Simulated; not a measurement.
# Filling a jellium sphere with rs = 4.62 bohr, 10 to 14 electrons, part 2 of 2

a radial solver, non-relativistic spin-polarised Kohn-Sham, exchange-only LDA, spherically averaged shells. The steps go on from the part before.

## Step 5: 13 electrons

Candidate: add 1f up. Settings:

```ini
kind = jellium
xc = LDAX
rs = 4.62  # bohr
electrons = 13
background = 13  # e
configuration = 1s(up 1, down 0) 1p(up 3, down 0) 1d(up 5, down 0) 2s(up 1, down 0) 1f(up 3, down 0)
```

Main fields of the result record, rounded:

```text
status: converged
energy_total [hartree]: -0.475459958
energy_kinetic [hartree]: 0.9294848
energy_external [hartree]: -18.21271
energy_hartree [hartree]: 8.903296
energy_xc [hartree]: -1.429828
energy_background [hartree]: 9.334295
orbitals [level, occupation, hartree, mean radius in bohr]:
  - ["1s up", 1, -0.172191, 6.41723]
  - ["1p up", 3, -0.140786, 7.79783]
  - ["1d up", 5, -0.103159, 8.80949]
  - ["2s up", 1, -0.0900464, 7.5993]
  - ["1f up", 3, -0.060892, 9.77506]
r2_mean [bohr^2]: 79.56873
mag [bohr magneton]: 13
err: 4.8e-10
spill_out [electrons]: 2.260987
```

Candidate: add 2p up. Changed: configuration = 1s(up 1, down 0) 1p(up 3, down 0) 1d(up 5, down 0) 2s(up 1, down 0) 1f(up 2, down 0) 2p(up 1, down 0).

Result:

```text
status: converged
energy_total [hartree]: -0.459665973
energy_kinetic [hartree]: 0.9120241
energy_external [hartree]: -18.14408
energy_hartree [hartree]: 8.844309
energy_xc [hartree]: -1.40621
energy_background [hartree]: 9.334295
orbitals [level, occupation, hartree, mean radius in bohr]:
  - ["1s up", 1, -0.174521, 6.58871]
  - ["1p up", 3, -0.144698, 7.85788]
  - ["1d up", 5, -0.107633, 8.83697]
  - ["2s up", 1, -0.0912184, 7.68096]
  - ["1f up", 2, -0.0656197, 9.78918]
  - ["2p up", 1, -0.0491484, 9.81894]
r2_mean [bohr^2]: 81.38218
mag [bohr magneton]: 13
err: 1e-11
spill_out [electrons]: 2.507742
```

Candidate: add 1g up. Changed: configuration = 1s(up 1, down 0) 1p(up 3, down 0) 1d(up 5, down 0) 2s(up 1, down 0) 1f(up 2, down 0) 1g(up 1, down 0).

Result:

```text
status: converged
energy_total [hartree]: -0.430831846
energy_kinetic [hartree]: 0.9567842
energy_external [hartree]: -18.15196
energy_hartree [hartree]: 8.846782
energy_xc [hartree]: -1.416731
energy_background [hartree]: 9.334295
orbitals [level, occupation, hartree, mean radius in bohr]:
  - ["1s up", 1, -0.176953, 6.37793]
  - ["1p up", 3, -0.145159, 7.75533]
  - ["1d up", 5, -0.10712, 8.76849]
  - ["2s up", 1, -0.0939948, 7.58248]
  - ["1f up", 2, -0.0644594, 9.73517]
  - ["1g up", 1, -0.0196455, 10.9664]
r2_mean [bohr^2]: 80.96857
mag [bohr magneton]: 13
err: 1.1e-09
spill_out [electrons]: 2.381729
```

Candidate: move 1f up to 2p up: the same state as a run above.

The cation, at the same background. Changed: electrons = 12, configuration = 1s(up 1, down 0) 1p(up 3, down 0) 1d(up 5, down 0) 2s(up 1, down 0) 1f(up 2, down 0).

Result:

```text
status: converged
energy_total [hartree]: -0.375229196
energy_kinetic [hartree]: 0.8749153
energy_external [hartree]: -17.10832
energy_hartree [hartree]: 7.856192
energy_xc [hartree]: -1.332313
energy_background [hartree]: 9.334295
orbitals [level, occupation, hartree, mean radius in bohr]:
  - ["1s up", 1, -0.255045, 6.39351]
  - ["1p up", 3, -0.223393, 7.67935]
  - ["1d up", 5, -0.184584, 8.61052]
  - ["2s up", 1, -0.168723, 7.29026]
  - ["1f up", 2, -0.140287, 9.45732]
r2_mean [bohr^2]: 73.96436
mag [bohr magneton]: 12
err: 2.7e-10
spill_out [electrons]: 1.637287
```

The anion, at the same background (1s(up 1, down 0) 1p(up 3, down 0) 1d(up 5, down 0) 2s(up 1, down 0) 1f(up 4, down 0)): an occupied level came out unbound, so its energy isn't used.

| candidate | configuration | above the lowest (eV) |
| --- | --- | --- |
| add 1f up | 1s(up 1, down 0) 1p(up 3, down 0) 1d(up 5, down 0) 2s(up 1, down 0) 1f(up 3, down 0) | lowest |
| add 2p up | 1s(up 1, down 0) 1p(up 3, down 0) 1d(up 5, down 0) 2s(up 1, down 0) 1f(up 2, down 0) 2p(up 1, down 0) | 0.430 |
| add 1g up | 1s(up 1, down 0) 1p(up 3, down 0) 1d(up 5, down 0) 2s(up 1, down 0) 1f(up 2, down 0) 1g(up 1, down 0) | 1.21 |
| move 1f up to 2p up | 1s(up 1, down 0) 1p(up 3, down 0) 1d(up 5, down 0) 2s(up 1, down 0) 1f(up 2, down 0) 2p(up 1, down 0) | 0.430 |

The series goes on from 1s(up 1, down 0) 1p(up 3, down 0) 1d(up 5, down 0) 2s(up 1, down 0) 1f(up 3, down 0).

## Step 6: N = 14

Candidate: add 1f up. Settings:

```ini
kind = jellium
xc = LDAX
rs = 4.62  # bohr
electrons = 14
background = 14  # e
configuration = 1s(up 1, down 0) 1p(up 3, down 0) 1d(up 5, down 0) 2s(up 1, down 0) 1f(up 4, down 0)
```

Main fields of the result record, rounded:

```text
status: converged
energy_total [hartree]: -0.515475765
energy_kinetic [hartree]: 1.008081
energy_external [hartree]: -20.63768
energy_hartree [hartree]: 10.10161
energy_xc [hartree]: -1.548922
energy_background [hartree]: 10.56143
orbitals [level, occupation, hartree, mean radius in bohr]:
  - ["1s up", 1, -0.17377, 6.48658]
  - ["1p up", 3, -0.143052, 7.91471]
  - ["1d up", 5, -0.106528, 8.9317]
  - ["2s up", 1, -0.0944723, 7.62766]
  - ["1f up", 4, -0.0653898, 9.87271]
r2_mean [bohr^2]: 82.96434
mag [bohr magneton]: 14
err: 1.6e-09
spill_out [electrons]: 2.340277
```

Candidate: add 2p up. Changed: configuration = 1s(up 1, down 0) 1p(up 3, down 0) 1d(up 5, down 0) 2s(up 1, down 0) 1f(up 3, down 0) 2p(up 1, down 0).

Result:

```text
status: converged
energy_total [hartree]: -0.499260002
energy_kinetic [hartree]: 0.9932587
energy_external [hartree]: -20.5745
energy_hartree [hartree]: 10.0465
energy_xc [hartree]: -1.525948
energy_background [hartree]: 10.56143
orbitals [level, occupation, hartree, mean radius in bohr]:
  - ["1s up", 1, -0.175317, 6.68267]
  - ["1p up", 3, -0.146332, 7.98619]
  - ["1d up", 5, -0.110448, 8.9651]
  - ["2s up", 1, -0.0948823, 7.69523]
  - ["1f up", 3, -0.0696057, 9.88847]
  - ["2p up", 1, -0.0525895, 9.69797]
r2_mean [bohr^2]: 84.44686
mag [bohr magneton]: 14
err: 1.5e-11
spill_out [electrons]: 2.575796
```

Candidate: add 1g up. Changed: configuration = 1s(up 1, down 0) 1p(up 3, down 0) 1d(up 5, down 0) 2s(up 1, down 0) 1f(up 3, down 0) 1g(up 1, down 0).

Result:

```text
status: converged
energy_total [hartree]: -0.471640484
energy_kinetic [hartree]: 1.036857
energy_external [hartree]: -20.58231
energy_hartree [hartree]: 10.04976
energy_xc [hartree]: -1.537383
energy_background [hartree]: 10.56143
orbitals [level, occupation, hartree, mean radius in bohr]:
  - ["1s up", 1, -0.177902, 6.44939]
  - ["1p up", 3, -0.146828, 7.87508]
  - ["1d up", 5, -0.109937, 8.89408]
  - ["2s up", 1, -0.0978897, 7.61385]
  - ["1f up", 3, -0.0684516, 9.83622]
  - ["1g up", 1, -0.0244519, 10.9658]
r2_mean [bohr^2]: 84.08261
mag [bohr magneton]: 14
err: 1.6e-11
spill_out [electrons]: 2.447859
```

Candidate: move 1f up to 2p up: the same state as a run above.

The cation, at the same background. Changed: electrons = 13, configuration = 1s(up 1, down 0) 1p(up 3, down 0) 1d(up 5, down 0) 2s(up 1, down 0) 1f(up 3, down 0).

Result:

```text
status: converged
energy_total [hartree]: -0.411212619
energy_kinetic [hartree]: 0.957168
energy_external [hartree]: -19.47038
energy_hartree [hartree]: 8.990593
energy_xc [hartree]: -1.450024
energy_background [hartree]: 10.56143
orbitals [level, occupation, hartree, mean radius in bohr]:
  - ["1s up", 1, -0.255201, 6.4706]
  - ["1p up", 3, -0.224311, 7.8046]
  - ["1d up", 5, -0.18674, 8.74578]
  - ["2s up", 1, -0.172174, 7.34386]
  - ["1f up", 3, -0.143794, 9.58196]
r2_mean [bohr^2]: 77.65559
mag [bohr magneton]: 13
err: 1.9e-09
spill_out [electrons]: 1.7276
```

The anion, at the same background (1s(up 1, down 0) 1p(up 3, down 0) 1d(up 5, down 0) 2s(up 1, down 0) 1f(up 5, down 0)): an occupied level came out unbound, so its energy isn't used.

| candidate | configuration | above the lowest (eV) |
| --- | --- | --- |
| add 1f up | 1s(up 1, down 0) 1p(up 3, down 0) 1d(up 5, down 0) 2s(up 1, down 0) 1f(up 4, down 0) | lowest |
| add 2p up | 1s(up 1, down 0) 1p(up 3, down 0) 1d(up 5, down 0) 2s(up 1, down 0) 1f(up 3, down 0) 2p(up 1, down 0) | 0.441 |
| add 1g up | 1s(up 1, down 0) 1p(up 3, down 0) 1d(up 5, down 0) 2s(up 1, down 0) 1f(up 3, down 0) 1g(up 1, down 0) | 1.19 |
| move 1f up to 2p up | 1s(up 1, down 0) 1p(up 3, down 0) 1d(up 5, down 0) 2s(up 1, down 0) 1f(up 3, down 0) 2p(up 1, down 0) | 0.441 |

The series goes on from 1s(up 1, down 0) 1p(up 3, down 0) 1d(up 5, down 0) 2s(up 1, down 0) 1f(up 4, down 0).

## Step 7: Collected

| N | configuration | unpaired | E/N (eV) | ionisation (eV) | affinity (eV) | second difference (eV) | spill-out (e) |
| --- | --- | --- | --- | --- | --- | --- | --- |
| 10 | 1s(up 1, down 0) 1p(up 3, down 0) 1d(up 5, down 0) 2s(up 1, down 0) | 10 | -1.062 | 3.12 | - | 0.699 | 1.92 |
| 11 | 1s(up 1, down 0) 1p(up 3, down 0) 1d(up 5, down 0) 2s(up 1, down 0) 1f(up 1, down 0) | 11 | -1.019 | 2.44 | - | -0.185 | 2.06 |
| 12 | 1s(up 1, down 0) 1p(up 3, down 0) 1d(up 5, down 0) 2s(up 1, down 0) 1f(up 2, down 0) | 12 | -0.999 | 2.60 | - | -0.164 | 2.17 |
| 13 | 1s(up 1, down 0) 1p(up 3, down 0) 1d(up 5, down 0) 2s(up 1, down 0) 1f(up 3, down 0) | 13 | -0.995 | 2.73 | - | -0.145 | 2.26 |
| 14 | 1s(up 1, down 0) 1p(up 3, down 0) 1d(up 5, down 0) 2s(up 1, down 0) 1f(up 4, down 0) | 14 | -1.002 | 2.84 | - | - | 2.34 |

The second difference is E(N+1) + E(N-1) - 2E(N) of neutral clusters.

Density of N = 14:

r (bohr), 1000 × density and a bar:
```
     0.36       3.22 ##############################
     1.74       2.82 ##########################
     3.11       2.28 #####################
     4.48       2.10 ####################
     5.86       2.38 ######################
     7.23       2.68 #########################
     8.60       2.44 #######################
     9.98       1.62 ###############
    11.35       0.77 #######
    12.72       0.29 ###
    14.10       0.09 #
    15.47       0.03 
    16.84       0.01 
    18.22       0.00
```

## Step 8: Outcome

The summary covers parts 1 to 2.

| quantity | value |
| --- | --- |
| closed shells at N | none in this range |
| largest second difference | 0.699 eV at N = 10 (of N = 10 to 13) |
| most unpaired electrons | 14 at N = 14 |
| ionisation energies | 2.44 to 3.12 eV |
| configuration at N = 14 | 1s(up 1, down 0) 1p(up 3, down 0) 1d(up 5, down 0) 2s(up 1, down 0) 1f(up 4, down 0) |

What this shows: No closed-shell configuration falls in this range; the second difference peaks at N = 10, where a shell is half full. The largest moment in range is 14 (N = 14); with nearly all spins parallel the search has probably kept its polarised start and missed a lower state. The anion gave no bound, converged state at N = 10, 11, 12, 13 and 14; semilocal functionals bind extra electrons too weakly, through self-interaction. The ions keep the filling of the neutral cluster, less or plus one electron, without a search of their own. Spherical averaging forbids deformation, and the greedy search can miss a lower configuration.
